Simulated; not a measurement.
# Si2SnSe2: what a guessed cell relaxes into

Aim: relax a trial structure of Si2SnSe2 and see where it ends.

Method: DFT PBE, scalar-relativistic, plane waves, PAW.

## Step 1: The starting structure

Symmetry: P4/mmm, No. 123, tetragonal system. Conventional cell: a = 4.331 Å, b = 4.331 Å, c = 7.154 Å, α = 90.00°, β = 90.00°, γ = 90.00°. Around Si (site symmetry 4mm) lie 1 Se at 1.97 Å. Around Sn (site symmetry 4/mmm) lie 6 Se at 3.06 to 3.58 Å. Around Se (site symmetry 4/mmm) lie 8 Si at 3.46 Å and 2 Sn at 3.58 Å. Se (site symmetry 4/mmm) has 2 Si at 1.97 Å as nearest neighbours.

As a file:

```
CELL_PARAMETERS angstrom
4.33120 0.00000 0.00000
0.00000 4.33120 0.00000
0.00000 0.00000 7.15410
ATOMIC_POSITIONS crystal
Si 0.00000 0.00000 0.22410
Si 0.00000 0.00000 0.77590
Sn 0.50000 0.50000 0.50000
Se 0.50000 0.50000 0.00000
Se 0.00000 0.00000 0.50000
```

The cell is invented: random cell by space group and Wyckoff sites (P4/mmm, No. 123). Its size is a rough estimate.

## Step 2: Probe: one point on a coarse mesh

Input file input.yaml:

```yaml
crystal:
  lattice:
    - [4.33119827, 0.0, 0.0]
    - [0.0, 4.33119827, 0.0]
    - [0.0, 0.0, 7.15409709]
  atoms:
    - { symbol: Si, position: [0.0, 0.0, 0.22410231] }
    - { symbol: Si, position: [0.0, 0.0, 0.77589769] }
    - { symbol: Sn, position: [0.5, 0.5, 0.5] }
    - { symbol: Se, position: [0.5, 0.5, 0.0] }
    - { symbol: Se, position: [0.0, 0.0, 0.5] }
basis:
  ecutwfc: 420
kpoints:
  mp_grid: { grid: [4, 4, 4] }
hamiltonian:
  xc: pbe
scf:
  occupations: { method: gaussian, width: 0.1 }
  lower_state_search: "off"
output:
  forces: true
  stress: true
  eigenvalues: true
```

The run is started by

```
dft run input.yaml --threads 1 --pin off --max-ram 2560MiB --backend cpu --events-out ev --progress --plain --runs-dir out
```

Log, cut to the lines that bear on the results:

```text
Warning: RAYON_NUM_THREADS=1 ignored (pool sized by the plan → 1); use --threads N
[...]
Pseudopotentials: kind: paw
Pseudopotential: Si, paw, valence charge 4, recommended cutoff 420 eV (normal), Si.paw
Pseudopotential: Sn, paw, valence charge 14, recommended cutoff 420 eV (normal), Sn.paw
Pseudopotential: Se, paw, valence charge 16, recommended cutoff 420 eV (normal), Se.paw
Functional definition: PBE
[...]
Crystal: 5 atoms, lattice volume = 134.206 Å³
Basis set: ecut = 420 eV, 2607 PW (Γ), exchange–correlation on 60×60×96 points (8 copies of the dense FFT grid, shifted against one another)
Bands: 33, of which v1, the nominal top of the filled ones, is band 27 counted from 1 (26 counted from 0)
Symmetry: 16 space group operations
Space group: P4/mmm (ITA 123), of the structure as read, at distance tolerance 5.1e-5 Å
k-points: 18 of 64
[...]
SCF iter   1: F=—  HF=-18227.629757 eV  |F-HF|=—  |Δ(HF+E_count)|=         —  Δρ=3.52e-3  dr2=5.55e-2  ethr=1.77e-3  ⟨swp⟩=6.8  Hψ=2609  notcnv=0
[...]
SCF iter   8: F=-18227.622068 eV  HF=-18227.622068 eV  |F-HF|=4.67e-9  |Δ(HF+E_count)|=   2.74e-8  Δρ=3.32e-6  dr2=3.73e-8  ethr=1.85e-10  ⟨swp⟩=8.5  Hψ=2476  notcnv=0
[...]
SCF converged after 8 iterations
Free energy (F): -18227.622068 eV
[...]
E sigma→0 (E₀):  -18227.607944 eV
Entropy (-TS):   -0.028247 eV (-5.649 meV/atom)
Fermi energy:    6.854214 eV
[...]
--- Forces (eV/Å), atoms counted from 1 ---
  atom   1  Si     0.00000000     0.00000000    -8.60572418
  atom   2  Si     0.00000000     0.00000000     8.60572418
  atom   3  Sn     0.00000000     0.00000000     0.00000000
  atom   4  Se     0.00000000    -0.00000000     0.00000000
  atom   5  Se    -0.00000000    -0.00000000     0.00000000
[...]
--- Stress (GPa, compression-positive) ---
       -2.248774       0.000000       0.000000
        0.000000      -2.248774       0.000000
        0.000000       0.000000      31.742603
  P = ⅓ Tr σ = 9.0817 GPa (90.817 kbar)
--- Band table (eV; the first three rows and the last of 18) ---
[...]
```

Wall time 4 s (1 thread of Intel Xeon Platinum 8488C (Sapphire Rapids), shared host); peak memory 0.46 GiB.

From the probe: pressure 9.1 GPa, largest force 8.61 eV/Å, gap on this mesh none (metal). A cheap, loose relaxation comes first.

## Step 3: Rough relaxation on the coarse mesh

Edit input.yaml of step 2 so:

```diff
@@ -24 +24,6 @@
   eigenvalues: true
+relax:
+  adjacent_minimum: "off"
+  f_tol: 0.04
+  max_steps: 70
+  cell: { stress_tol: 0.4 }
```

The run is started by

```
dft run input.yaml --threads 1 --pin off --max-ram 2560MiB --backend cpu --events-out ev --progress --plain --runs-dir out
```

Log:

```text
Warning: RAYON_NUM_THREADS=1 ignored (pool sized by the plan → 1); use --threads N
Engine: dft, x86_64-unknown-linux-gnu
[... 5 set-up lines as earlier in the session ...]
  parameter kappa = 0.804
  parameter beta = 0.06672455060314922
  exchange = pbe_x(kappa = kappa, mu = beta*pi^2/3)
  correlation = pbe_c(beta = beta)
Crystal: 5 atoms, lattice volume = 134.206 Å³
Basis set: ecut = 420 eV, 2607 PW (Γ), exchange–correlation on 60×60×96 points (8 copies of the dense FFT grid, shifted against one another)
Bands: 33, of which v1, the nominal top of the filled ones, is band 27 counted from 1 (26 counted from 0)
[... 2 set-up lines as earlier in the session ...]
k-points: 18 of 64
Non-local potential: Si, projectors of the file, l = 0: 2, l = 1: 2, l = 2: 2
Non-local potential: Sn, projectors of the file, l = 0: 2, l = 1: 2, l = 2: 2, l = 3: 2
Non-local potential: Se, projectors of the file, l = 0: 2, l = 1: 2, l = 2: 3, l = 3: 1
PAW form: soft (Blöchl's): semilocal exchange-correlation on the pseudo side does not see the compensation charge
PAW one-centre angular grid: Si, 110 points (default); XC on 64 Gauss nodes
PAW one-centre angular grid: Sn, 590 points (default); XC on 64 Gauss nodes
PAW one-centre angular grid: Se, 590 points (default); XC on 64 Gauss nodes
Initial density: superposition of atomic densities (neutral atoms: chi_scale 0, normalization atom), corrected by the library's trained network
Initial wavefunctions: pseudopotential atomic-orbital guess
Functional: x = pbe(κ = 0.804, μ = 0.2195149727645171), c = pbe(β = 0.06672455060314922)
SCF iter   1: F=—  HF=-18227.629757 eV  |F-HF|=—  |Δ(HF+E_count)|=         —  Δρ=3.52e-3  dr2=5.55e-2  ethr=1.77e-3  ⟨swp⟩=6.8  Hψ=2609  notcnv=0
preconditioner: auto → Kerker (q_TF=auto, 2.344 Å⁻¹)  [metal: Δε(μ)=0.039 eV  Ē_g=6.638 eV  σ=0.100 eV  W_gap=0.21  n_scr=36 (ndim 8)  ℏωp=15.0 eV  f_vac=0.000  D(μ)=6.01/eV (n_scr^D=46)]
SCF iter   2: F=—  HF=-18227.625818 eV  |F-HF|=—  |Δ(HF+E_count)|=   3.94e-3  Δρ=2.17e-3  dr2=1.98e-2  ethr=1.03e-4  ⟨swp⟩=1.2  Hψ=749  notcnv=0  defer=1
SCF iter   3: F=—  HF=-18227.622271 eV  |F-HF|=—  |Δ(HF+E_count)|=   3.55e-3  Δρ=3.96e-4  dr2=7.88e-4  ethr=3.67e-5  ⟨swp⟩=2.0  Hψ=683  notcnv=0  defer=1
SCF iter   4: F=—  HF=-18227.622168 eV  |F-HF|=—  |Δ(HF+E_count)|=   1.03e-4  Δρ=1.72e-4  dr2=5.40e-5  ethr=1.46e-6  ⟨swp⟩=2.8  Hψ=1020  notcnv=0  defer=1
SCF iter   5: F=—  HF=-18227.622068 eV  |F-HF|=—  |Δ(HF+E_count)|=   9.97e-5  Δρ=6.71e-5  dr2=9.11e-6  ethr=1.00e-7  ⟨swp⟩=2.0  Hψ=1059  notcnv=0  defer=1
SCF iter   6: F=—  HF=-18227.622068 eV  |F-HF|=—  |Δ(HF+E_count)|=   4.45e-7  Δρ=2.63e-5  dr2=1.45e-6  ethr=1.69e-8  ⟨swp⟩=2.0  Hψ=1049  notcnv=0  defer=1
SCF iter   7: F=—  HF=-18227.622068 eV  |F-HF|=—  |Δ(HF+E_count)|=   2.58e-7  Δρ=7.77e-6  dr2=1.50e-7  ethr=2.68e-9  ⟨swp⟩=2.0  Hψ=880  notcnv=0  defer=1
SCF iter   8: F=-18227.622068 eV  HF=-18227.622068 eV  |F-HF|=4.67e-9  |Δ(HF+E_count)|=   2.74e-8  Δρ=3.32e-6  dr2=3.73e-8  ethr=1.85e-10  ⟨swp⟩=8.5  Hψ=2476  notcnv=0
SCF 1 converged in 8 iterations: F = -18227.622068 eV  dr2 = 3.73e-8
relax step   1: F+E_penalty+E_count = -18227.62206796 eV  Δ(F+E_penalty+E_count) = +0.000e0 eV  max|allowed force component| = 8.606e0 eV/Å  Δτ_max = 0.0000 Å  P = +9.082 GPa  Ω = 134.206 Å³  (8 SCF iters, dr2 threshold 1.00e-7 eV, accepted)
Crystal: 5 atoms, lattice volume = 135.230 Å³
Basis set: ecut = 420 eV, 2625 PW (Γ), exchange–correlation on 60×60×96 points (8 copies of the dense FFT grid, shifted against one another)
Initial density: handed on by an earlier stage of this run
Initial wavefunctions: those handed on with the density
iter 1 solved again at ethr=5.02e-4 eV; its pass at ethr=3.10e-3 eV (dr2=2.71e-1 eV) is discarded
SCF iter   1: F=—  HF=-18230.154253 eV  |F-HF|=—  |Δ(HF+E_count)|=         —  Δρ=1.15e-2  dr2=2.75e-1  ethr=5.02e-4  ⟨swp⟩=1.0  Hψ=3033  notcnv=0
preconditioner: auto → Kerker (q_TF=auto, 2.341 Å⁻¹)  [metal: Δε(μ)=0.011 eV  Ē_g=6.524 eV  σ=0.100 eV  W_gap=0.06  n_scr=36 (ndim 8)  ℏωp=15.0 eV  f_vac=0.000  D(μ)=4.52/eV (n_scr^D=36)]
SCF iter   2: F=—  HF=-18230.105837 eV  |F-HF|=—  |Δ(HF+E_count)|=   4.84e-2  Δρ=6.93e-3  dr2=1.03e-1  ethr=5.02e-4  ⟨swp⟩=1.6  Hψ=604  notcnv=0
SCF iter   3: F=—  HF=-18230.080629 eV  |F-HF|=—  |Δ(HF+E_count)|=   2.52e-2  Δρ=8.00e-4  dr2=1.35e-3  ethr=1.92e-4  ⟨swp⟩=2.0  Hψ=864  notcnv=0
SCF iter   4: F=—  HF=-18230.079870 eV  |F-HF|=—  |Δ(HF+E_count)|=   7.59e-4  Δρ=4.65e-4  dr2=2.87e-4  ethr=2.51e-6  ⟨swp⟩=2.1  Hψ=1149  notcnv=0
SCF iter   5: F=—  HF=-18230.079802 eV  |F-HF|=—  |Δ(HF+E_count)|=   6.82e-5  Δρ=1.20e-4  dr2=4.51e-5  ethr=5.31e-7  ⟨swp⟩=2.0  Hψ=801  notcnv=0
SCF iter   6: F=—  HF=-18230.079803 eV  |F-HF|=—  |Δ(HF+E_count)|=   7.30e-7  Δρ=4.55e-5  dr2=6.37e-6  ethr=8.35e-8  ⟨swp⟩=2.0  Hψ=975  notcnv=0
SCF iter   7: F=—  HF=-18230.079803 eV  |F-HF|=—  |Δ(HF+E_count)|=   4.58e-7  Δρ=1.92e-5  dr2=1.46e-6  ethr=1.18e-8  ⟨swp⟩=2.0  Hψ=979  notcnv=0
SCF iter   8: F=-18230.079803 eV  HF=-18230.079803 eV  |F-HF|=2.28e-9  |Δ(HF+E_count)|=   2.64e-7  Δρ=5.89e-6  dr2=8.40e-8  ethr=9.26e-10  ⟨swp⟩=6.9  Hψ=2525  notcnv=0
SCF 2 converged in 8 iterations: F = -18230.079803 eV  dr2 = 8.40e-8
relax step   2: F+E_penalty+E_count = -18230.07980290 eV  Δ(F+E_penalty+E_count) = -2.458e0 eV  max|allowed force component| = 3.346e0 eV/Å  Δτ_max = 0.1968 Å  P = +0.564 GPa  Ω = 135.230 Å³  energy of the carried Pulay correction = -1.032e-4 eV  (8 SCF iters, dr2 threshold 5.00e-7 eV, accepted)
Crystal: 5 atoms, lattice volume = 122.888 Å³
Basis set: ecut = 420 eV, 2399 PW (Γ), exchange–correlation on 60×60×96 points (8 copies of the dense FFT grid, shifted against one another)
iter 1 solved again at ethr=1.28e-3 eV; its pass at ethr=3.10e-3 eV (dr2=6.90e-1 eV) is discarded
SCF iter   1: F=—  HF=-18231.379979 eV  |F-HF|=—  |Δ(HF+E_count)|=         —  Δρ=1.75e-2  dr2=7.02e-1  ethr=1.28e-3  ⟨swp⟩=1.0  Hψ=3099  notcnv=0
preconditioner: auto → Kerker (q_TF=auto, 2.379 Å⁻¹)  [metal: Δε(μ)=0.057 eV  Ē_g=7.698 eV  σ=0.100 eV  W_gap=0.31  n_scr=36 (ndim 8)  ℏωp=16.4 eV  f_vac=0.000  D(μ)=2.17/eV (n_scr^D=16)]
SCF iter   2: F=—  HF=-18231.254224 eV  |F-HF|=—  |Δ(HF+E_count)|=   1.26e-1  Δρ=9.28e-3  dr2=1.69e-1  ethr=1.28e-3  ⟨swp⟩=2.0  Hψ=705  notcnv=0
SCF iter   3: F=—  HF=-18231.211625 eV  |F-HF|=—  |Δ(HF+E_count)|=   4.26e-2  Δρ=2.23e-3  dr2=1.52e-2  ethr=3.13e-4  ⟨swp⟩=2.0  Hψ=1149  notcnv=0  defer=5
SCF iter   4: F=—  HF=-18231.206531 eV  |F-HF|=—  |Δ(HF+E_count)|=   5.09e-3  Δρ=1.02e-3  dr2=3.12e-3  ethr=2.82e-5  ⟨swp⟩=2.0  Hψ=1004  notcnv=0  defer=5
SCF iter   5: F=—  HF=-18231.206025 eV  |F-HF|=—  |Δ(HF+E_count)|=   5.06e-4  Δρ=3.96e-4  dr2=7.10e-4  ethr=5.78e-6  ⟨swp⟩=1.9  Hψ=691  notcnv=0  defer=5
SCF iter   6: F=—  HF=-18231.205944 eV  |F-HF|=—  |Δ(HF+E_count)|=   8.11e-5  Δρ=9.96e-5  dr2=2.54e-5  ethr=1.31e-6  ⟨swp⟩=2.0  Hψ=743  notcnv=0  defer=5
SCF iter   7: F=—  HF=-18231.205954 eV  |F-HF|=—  |Δ(HF+E_count)|=   1.05e-5  Δρ=2.68e-5  dr2=1.84e-6  ethr=4.71e-8  ⟨swp⟩=2.0  Hψ=975  notcnv=0  defer=8
SCF iter   8: F=-18231.205954 eV  HF=-18231.205954 eV  |F-HF|=4.17e-7  |Δ(HF+E_count)|=   1.75e-7  Δρ=1.14e-5  dr2=2.81e-7  ethr=9.26e-10  ⟨swp⟩=9.1  Hψ=2859  notcnv=0
SCF 3 converged in 8 iterations: F = -18231.205954 eV  dr2 = 2.81e-7
relax step   3: F+E_penalty+E_count = -18231.20595359 eV  Δ(F+E_penalty+E_count) = -1.126e0 eV  max|allowed force component| = 2.174e0 eV/Å  Δτ_max = 0.1941 Å  P = +2.369 GPa  Ω = 122.888 Å³  energy of the carried Pulay correction = +1.194e-3 eV  (8 SCF iters, dr2 threshold 5.00e-7 eV, accepted)
[... 13 lines left out ...]
relax step   4: F+E_penalty+E_count = -18231.17197724 eV  Δ(F+E_penalty+E_count) = +3.398e-2 eV  max|allowed force component| = 3.644e0 eV/Å  Δτ_max = 0.1933 Å  P = +7.659 GPa  Ω = 115.470 Å³  energy of the carried Pulay correction = +2.035e-3 eV  (8 SCF iters, dr2 threshold 5.00e-7 eV, rejected (line search))
[... 15 lines left out ...]
relax step   5: F+E_penalty+E_count = -18231.54512428 eV  Δ(F+E_penalty+E_count) = -3.392e-1 eV  max|allowed force component| = 1.096e0 eV/Å  Δτ_max = 0.0565 Å  P = +1.602 GPa  Ω = 122.710 Å³  energy of the carried Pulay correction = +1.214e-3 eV  (10 SCF iters, accepted)
[... 11 lines left out ...]
relax step   6: F+E_penalty+E_count = -18231.67170298 eV  Δ(F+E_penalty+E_count) = -1.266e-1 eV  max|allowed force component| = 3.575e-1 eV/Å  Δτ_max = 0.0476 Å  P = +0.587 GPa  Ω = 124.521 Å³  energy of the carried Pulay correction = +1.015e-3 eV  (6 SCF iters, dr2 threshold 5.00e-7 eV, accepted)
[... 10 lines left out ...]
relax step   7: F+E_penalty+E_count = -18231.68608440 eV  Δ(F+E_penalty+E_count) = -1.438e-2 eV  max|allowed force component| = 4.652e-2 eV/Å  Δτ_max = 0.0239 Å  P = +0.124 GPa  Ω = 125.964 Å³  energy of the carried Pulay correction = +8.592e-4 eV  (5 SCF iters, dr2 threshold 5.00e-7 eV, accepted)
[... 10 lines left out ...]
relax step   8: F+E_penalty+E_count = -18231.68631425 eV  Δ(F+E_penalty+E_count) = -2.299e-4 eV  max|allowed force component| = 1.181e-2 eV/Å  Δτ_max = 0.0014 Å  P = -0.003 GPa  Ω = 126.172 Å³  energy of the carried Pulay correction = +8.368e-4 eV  (5 SCF iters, dr2 threshold 1.35e-7 eV, accepted)
Basis set: ecut = 420 eV, 2465 PW (Γ), exchange–correlation on 60×60×108 points (8 copies of the dense FFT grid, shifted against one another)
Initial wavefunctions: pseudopotential atomic-orbital guess (no wavefunctions were taken with the density)
iter 1 solved again at ethr=1.17e-7 eV; its pass at ethr=3.10e-3 eV (dr2=6.31e-5 eV) is discarded
SCF iter   1: F=—  HF=-18231.684331 eV  |F-HF|=—  |Δ(HF+E_count)|=         —  Δρ=3.65e-4  dr2=4.05e-6  ethr=1.17e-7  ⟨swp⟩=3.2  Hψ=4138  notcnv=0
preconditioner: auto → Kerker (q_TF=auto, 2.368 Å⁻¹)  [metal: Δε(μ)=0.037 eV  Ē_g=7.606 eV  σ=0.100 eV  W_gap=0.20  n_scr=36 (ndim 8)  ℏωp=16.2 eV  f_vac=0.000  D(μ)=2.57/eV (n_scr^D=16)]
SCF iter   2: F=—  HF=-18231.685522 eV  |F-HF|=—  |Δ(HF+E_count)|=   1.19e-3  Δρ=1.85e-4  dr2=1.12e-6  ethr=7.50e-9  ⟨swp⟩=2.0  Hψ=758  notcnv=0
SCF iter   3: F=—  HF=-18231.685921 eV  |F-HF|=—  |Δ(HF+E_count)|=   3.99e-4  Δρ=1.29e-5  dr2=3.69e-8  ethr=2.07e-9  ⟨swp⟩=2.1  Hψ=782  notcnv=0
SCF iter   4: F=—  HF=-18231.685923 eV  |F-HF|=—  |Δ(HF+E_count)|=   1.71e-6  Δρ=2.16e-6  dr2=8.75e-9  ethr=6.84e-11  ⟨swp⟩=2.0  Hψ=1075  notcnv=0
SCF iter   5: F=-18231.685923 eV  HF=-18231.685923 eV  |F-HF|=4.73e-11  |Δ(HF+E_count)|=   7.70e-9  Δρ=8.62e-7  dr2=2.12e-9  ethr=5.93e-12  ⟨swp⟩=5.2  Hψ=2179  notcnv=0
SCF 9 converged in 5 iterations: F = -18231.685923 eV  dr2 = 2.12e-9
relax step   9: F+E_penalty+E_count = -18231.68592251 eV  Δ(F+E_penalty+E_count) = +3.917e-4 eV  max|allowed force component| = 1.216e-2 eV/Å  Δτ_max = 0.0000 Å  P = -0.005 GPa  Ω = 126.172 Å³  stress off target by 1.73e-2 GPa  SCF on the basis re-selected at this cell (its energy is not comparable with the rows above)  (5 SCF iters)
basis re-selected at this cell: Δ(F+E_penalty+E_count) = +3.917e-4 eV, ΔP = -0.002 GPa vs the last step (what re-selecting the basis moved, of the pressure what is left beyond the Pulay correction that the steps carried, after the strain that the cell walked since its last selection, with what the two solves' SCF thresholds leave and, on support functions, any second-order correction that the steps lacked; it is no measure of the basis error at this ecutwfc). The dense FFT grid was sized anew with the basis: this SCF ran on 30×30×54 points, the steps before it on 30×30×48, so part of this shift can come from that change (see relax.cell in the input reference). This SCF's stress stands 1.73e-2 GPa from its target on what of the cell is left free (relax.cell.stress_tol is 4.00e-1 GPa) and its largest allowed force component is 1.22e-2 eV/Å (relax.f_tol is 4.00e-2 eV/Å): within both
SCF converged after 5 iterations
Free energy (F): -18231.685923 eV
Harris-Foulkes:  -18231.685923 eV  (|F-HF|=4.73e-11)
Internal energy: -18231.673073 eV  (E = F + TS)
E sigma→0 (E₀):  -18231.679498 eV
Entropy (-TS):   -0.012849 eV (-2.570 meV/atom)
Fermi energy:    7.870363 eV
--- Per-component energies (eV) ---
  E_band       = -906.847026
  E_kinetic    = 492.647329
  E_local      = -6702.133363  (includes V_loc(G=0)·N_el)
  E_nonlocal   = -1169.969973
  E_hartree    = 3385.186634
  E_xc         = -698.790254
  E_vxc        = -381.640675  (∫ρ·V_xc dr)
  E_paw        = -8979.483735  (= ΣΔE_a)
  E_vpaw       = 83.875315  (= ΣTr[D̂ρ^β])
  E_aug_tail   = -0.001176  (compensation charges beyond the density's cutoff)
  E_ewald      = -4559.128535
  E_smearing   = -0.012849  (= −TS)
  E_closure    = 0.000000  (closes the sum)
  Σ components = -18231.685923   (vs F -18231.685923, Δ=0.00e0)
--- Forces (eV/Å), atoms counted from 1 ---
  atom   1  Si     0.00000000     0.00000000    -0.01216336
  atom   2  Si     0.00000000     0.00000000     0.01216336
  atom   3  Sn     0.00000000     0.00000000     0.00000000
  atom   4  Se     0.00000000    -0.00000000     0.00000000
  atom   5  Se     0.00000000     0.00000000     0.00000000
  max |Σ_I F_I| component: 1.42e-29 eV/Å
--- Stress (GPa, compression-positive) ---
        0.001877       0.000000       0.000000
        0.000000       0.001877       0.000000
        0.000000       0.000000      -0.017316
  P = ⅓ Tr σ = -0.0045 GPa (-0.045 kbar)
--- Band table (eV; the first three rows and the last of 18) ---
  k-point 0: bands = ["-40.8729", "-40.8473", "-40.8473", "-40.7840", "-40.7805", "-40.3736", "-40.3723", "-40.3713", "-40.3713", "-40.3710", "-14.2293", "-14.2244", "-14.1932", "-14.1796", "-14.1796", "-6.8930", "-5.5987", "-0.1566", "0.0170", "1.8658", "3.6871", "3.6871", "4.7593", "4.8792", "4.8792", "6.4578", "7.3098", "9.3710", "9.3710", "10.0542", "10.3996", "10.5404", "10.5404"]
  k-point 1: bands = ["-40.8729", "-40.8473", "-40.8473", "-40.7840", "-40.7805", "-40.3736", "-40.3723", "-40.3713", "-40.3713", "-40.3710", "-14.2293", "-14.2244", "-14.1932", "-14.1796", "-14.1796", "-6.8672", "-5.6504", "-0.4895", "0.7436", "1.8163", "3.7389", "3.7389", "3.7672", "4.7742", "4.7742", "6.4569", "8.8664", "9.3870", "9.6433", "9.6433", "10.4726", "10.4726", "10.5486"]
  k-point 2: bands = ["-40.8729", "-40.8473", "-40.8473", "-40.7840", "-40.7805", "-40.3736", "-40.3723", "-40.3713", "-40.3713", "-40.3710", "-14.2293", "-14.2244", "-14.1931", "-14.1796", "-14.1796", "-6.8394", "-5.7035", "-0.6021", "1.4430", "2.1033", "2.4212", "3.8008", "3.8008", "4.6619", "4.6619", "6.9117", "8.6047", "10.1637", "10.1637", "10.1688", "10.1688", "10.4049", "10.9503"]
  k-point 17: bands = ["-40.8728", "-40.8473", "-40.8473", "-40.7840", "-40.7802", "-40.3733", "-40.3724", "-40.3713", "-40.3713", "-40.3709", "-14.2678", "-14.1962", "-14.1849", "-14.1849", "-14.1693", "-5.9874", "-4.8257", "-1.0861", "1.0516", "1.8827", "1.8827", "2.7338", "2.7338", "2.9179", "3.3029", "5.7048", "8.1854", "8.1854", "8.2277", "9.5734", "9.5734", "11.0649", "13.3103"]
--- Relaxed structure (8 steps of the walk, 7 accepted, 1 SCFs on fresh bases) ---
  F+E_penalty+E_count = -18231.68592251 eV   max|allowed force component| = 1.216e-2 eV/Å   (the final SCF, on the basis selected at the relaxed cell)
  cell:  # Å, volume = 126.1724 Å³
    - [4.100868832412704, 6.326128118420047e-34, 0.0]
    - [6.326128118420047e-34, 4.100868832412704, 0.0]
    - [0.0, 0.0, 7.502613640743395]
  atoms:
    - { symbol: Si, position: [-1.0473932422154786e-35, -8.684852754688877e-37, 0.15176150585079268] }
    - { symbol: Si, position: [-3.6997472734974616e-36, -2.431758771312886e-36, 0.8482384941492074] }
    - { symbol: Sn, position: [0.5, 0.5, 0.5] }
    - { symbol: Se, position: [0.5, 0.5, 0.0] }
    - { symbol: Se, position: [2.3796496547847524e-36, 1.059552036072043e-35, 0.5] }
```

Wall time 36 s (1 thread of Intel Xeon Platinum 8488C (Sapphire Rapids), shared host); peak memory 0.49 GiB.

The steps of the relaxation:

```
step  energy from step 1 (eV/cell)  largest force component (eV/Å)  pressure (GPa)  volume (Å³)
   1                        0.0000                          8.6057            9.08       134.21
   2                       -2.4577                          3.3461            0.56       135.23
   3                       -3.5839                          2.1736            2.37       122.89
   4                       -3.5499                          3.6443            7.66       115.47
   5                       -3.9231                          1.0964            1.60       122.71
   6                       -4.0496                          0.3575            0.59       124.52
   7                       -4.0640                          0.0465            0.12       125.96
   8                       -4.0642                          0.0118            0.00       126.17
   9                       -4.0639                          0.0122            0.00       126.17
```

Step 1 is the start. Step 9 repeats the geometry before it on a plane-wave basis chosen anew for that cell, so its energy need not be comparable with the rows above. Step 4 was tried and not accepted.

|  | before | after | change |
| --- | --- | --- | --- |
| a (Å) | 4.331 | 4.101 | -5.3 % |
| b (Å) | 4.331 | 4.101 | -5.3 % |
| c (Å) | 7.154 | 7.503 | +4.9 % |
| volume (Å³/atom) | 26.84 | 25.23 | -6.0 % |
| shortest distance (Å) | 1.974 | 2.277 | +15.4 % |
| space group (0.01 Å) | P4/mmm | P4/mmm | same |

Forces and stress were held to the start's 16 operations: a distortion of lower symmetry was not tested.

(Part 1 of 2 ends here.)
